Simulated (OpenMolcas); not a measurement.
**C3H2F4 (SMILES F/C=C/C(F)(F)F) at HF/3-21G**

Aim: an optimisation with harmonic vibrations of C3H2F4. 

The calculation is run with OpenMolcas 26.06.

## 1. The system as given

The species is C3H2F4 (9 atoms), meant as a singlet with charge 0. SMILES: `F/C=C/C(F)(F)F`. The shape is that of a PBE0-D4/def2-TZVP optimisation. The run starts from this shape.

Bond lengths: F1–C2 1.325 Å, C2–C3 1.319 Å, C3–C4 1.485 Å, C4–F5 1.341 Å, C4–F6 1.341 Å, C4–F7 1.339 Å, C2–H8 1.083 Å, C3–H9 1.082 Å. Some angles: F1–C2–C3 121.5°, C2–C3–C4 121.6°, C3–C4–F5 111.3°, C3–C4–F6 111.3°, C3–C4–F7 112.7°, F5–C4–F6 106.6°, F5–C4–F7 107.3°, F6–C4–F7 107.3°, F1–C2–H8 113.1°, C3–C2–H8 125.3°.

## 2. An optimisation with harmonic vibrations at HF/3-21G

run.inp

```
>>> EXPORT MOLCAS_PRINT=2
&GATEWAY
BasLib=$CurrDir
Coord
9
angstrom
F        0.590290      -2.058840       1.419150
C        0.552520      -1.156780       0.448730
C       -0.245360      -0.108770       0.511630
C       -0.289000       0.902920      -0.574830
F       -1.519290       1.000270      -1.099280
F        0.030820       2.122030      -0.117010
F        0.551000       0.620850      -1.578300
H        1.230340      -1.380110      -0.366320
H       -0.901340       0.058430       1.356220
Basis=3-21G
Group=NoSym
>>> EXPORT MOLCAS_MAXITER=50
>>> Do While
&SEWARD
&SCF
PrOrbitals=0
&SLAPAF
>>> EndDo
>>> COPY $Project.Opt.xyz $CurrDir/final.xyz
>>> COPY $Project.slapaf.h5 $CurrDir/final.slapaf.h5
&MCKINLEY
&MCLR
Thermochemistry
1
1.0
298.15
End of PT
```

The basis set 3-21G is read from a file made from the Basis Set Exchange's data (not shown).

Launch:

```sh
$ export MOLCAS_MEM=1860
$ pymolcas run.inp > run.log
```

Standard output:

```text
--- Start Module: gateway ---
[...]
--- Stop Module: gateway /rc=_RC_ALL_IS_WELL_ ---
[...]
      Basis functions           67
[...]
       Convergence after  11 Iterations
[...]
::    Total SCF energy                               -509.7294080595
[...]
 *              Molecular gradients               *
 **************************************************
  Irreducible representation: a
 ------------------------------------------------------------------------------------------
                              X                       Y                       Z
 ------------------------------------------------------------------------------------------
  F1               -7.96355672636917E-04    1.69031463597733E-02   -1.80443511668731E-02
  C2                4.54984720880880E-03   -2.73986863190983E-02    2.41019870224033E-02
  C3               -6.74938771795430E-03    9.67913600972081E-03   -3.93929519657998E-04
  C4                1.77545176063332E-03    1.08337073707561E-02   -1.51643903378984E-02
  F5                1.07690773677902E-02   -1.51696817900149E-03    4.17660579588031E-03
  F6               -2.02821944762643E-03   -1.07798969361390E-02   -3.93709849439627E-03
  F7               -9.50999168881772E-03    6.23031436066412E-03    7.89648246682972E-03
  H8                8.71992043173497E-03   -5.37150212171200E-03   -7.63451523343184E-03
[...]
 Geometry is converged in   5 iterations to a Minimum Structure
*****************************************************************************************************************
*****************************************************************************************************************
++ Geometry section
********************************************************************************
  Geometrical information of the final structure
********************************************************************************
  NOTE: on convergence the final predicted structure will be printed here.
  This is not identical to the structure printed in the head of the output.
 *********************************************************
[...]
       Convergence after   5 Iterations
[...]
::    Total SCF energy                               -509.7313010181
[...]
      Total spin, S                                     0.0000000000
[...]
      Total electronic charge=   56.000000
      Total            charge=   -0.000000
[...]
      Dipole Moment (debye):
      Origin of the operator (angstrom)=   -0.0498    0.2247   -0.1780
                   X=  4.2763E-01               Y= -1.0788E+00               Z=  5.5685E-01           Total=  1.2871E+00
      Quadrupole Moment (debye*angstrom):
[...]
--- Start Module: mclr ---
[...]
     Frequency:        i0.03      0.02      0.03      1.96      2.30      4.76
[...]
     Frequency:        87.67    217.33    218.41    413.54    442.14    442.16
[...]
--- Stop Module: mclr /rc=_RC_ALL_IS_WELL_ ---
[...]
--- Start Module: mclr ---
[...]
        Frequency:         1491.03 cm-1
      ---------------------------------
[...]
        Frequency:         1933.70 cm-1
      ---------------------------------
[...]
        Frequency:         3433.09 cm-1
      ---------------------------------
[...]
        Frequency:         3454.16 cm-1
      ---------------------------------
[...]
--- Stop Module: mclr /rc=_RC_ALL_IS_WELL_ ---
[...]
```

Run time: 26 s. Hardware: 1 thread of Intel Xeon Platinum 8375C at 2.90GHz (Ice Lake), shared host; peak memory 0.41 GiB.

## 3. What came out

At HF/3-21G:

| quantity | value |
| --- | --- |
| total energy | -509.73130 Eh |
| dipole moment | 1.29 D |
| HOMO energy | -11.80 eV |
| LUMO energy | 3.56 eV |
| HOMO–LUMO gap | 15.36 eV |
| lowest harmonic wavenumber | 88 cm⁻¹ |
| highest harmonic wavenumber | 3454 cm⁻¹ |
| zero-point energy | 143.8 kJ/mol |
| ideal-gas entropy at 298.15 K and 1 atm (symmetry number 1 as used) | 79.6 cal/(mol K) |

**Reading.** At the final geometry: Bond lengths: F1–C2 1.350 Å, C2–C3 1.304 Å, C3–C4 1.473 Å, C4–F5 1.351 Å, C4–F6 1.351 Å, C4–F7 1.353 Å, C2–H8 1.066 Å, C3–H9 1.067 Å. Some angles: F1–C2–C3 121.8°, C2–C3–C4 120.9°, C3–C4–F5 111.9°, C3–C4–F6 111.9°, C3–C4–F7 111.5°, F5–C4–F6 106.3°, F5–C4–F7 107.5°, F6–C4–F7 107.5°, F1–C2–H8 113.5°, C3–C2–H8 124.8°. All 21 modes are real, so the shape is a minimum at this level. Mulliken charges run from -0.49 on C3 to +1.15 on C4; they depend strongly on the basis.
